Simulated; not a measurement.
CH₅BFNSi, SMILES FC1NB[SiH2]1, vertical spin-state energies

Program: the Python package of the program (0.2.0).

At the Python prompt:
```pycon
>>> from dataclasses import dataclass
>>> import dft as az
>>> @dataclass(frozen=True)
... class RunConfig:
...     basis_set: str = "def2-SVP"
...     functional: str = "R2SCAN0"
...
>>> opts = RunConfig()
>>> GEOMETRY = """
... F     0.07530   -0.56580    2.08880
... C     0.53370   -0.14870    0.84750
... N     0.36310   -1.22700   -0.12430
... B    -0.49880   -0.55750   -1.12890
... Si   -0.56240    1.01760   -0.00170
... H     1.58350    0.24030    0.92580
... H     1.33430   -1.36400   -0.60160
... H    -1.03010   -0.86550   -2.15660
... H    -1.84610    1.25630    0.73870
... H     0.13070    2.16290   -0.58460
... """
>>> molecule = az.Crystal.molecule()
>>> for line in GEOMETRY.strip().splitlines():
...     symbol, *xyz = line.split()
...     molecule = molecule.atom(symbol, [float(v) for v in xyz])
...
>>> base = (
...     molecule.calculation()
...     .basis(gaussian=opts.basis_set)
...     .functional(opts.functional)
... )
>>> found = {}
>>> for unpaired in [0, 2]:
...     r = base.spin("collinear", total=unpaired).run(threads=1).report
...     s = unpaired / 2
...     found[unpaired] = r["free_energy_ev"]
...     print(f"2S+1 = {unpaired + 1}: E = {found[unpaired]:.5f} eV, <S^2> = {abs(r['mean_field']['state']['spin_squared']):.3f} (pure state {s * (s + 1):.2f})")
...
2S+1 = 1: E = -13865.69473 eV, <S^2> = 0.000 (pure state 0.00)
2S+1 = 3: E = -13862.74974 eV, <S^2> = 2.010 (pure state 2.00)
>>> lowest = min(found, key=found.get)
>>> for unpaired, e in found.items():
...     print(f"multiplicity {unpaired + 1}: {(e - found[lowest]):.3f} eV above the lowest")
...
multiplicity 1: 0.000 eV above the lowest
multiplicity 3: 2.945 eV above the lowest
```

In order: multiplicity 1 (+0.00 eV) and multiplicity 3 (+2.94 eV), all at the one geometry.

Total energies depend on the basis set; only differences at equal settings carry meaning. The geometry is a force-field or estimated start, not a minimum of this method, and the basis set is short of its limit. All parts are taken at fixed geometry, without zero-point energy. Wall time of the script: 25 s on 1 thread of Arm Neoverse V1, with other jobs on the host, peak memory 0.37 GiB.
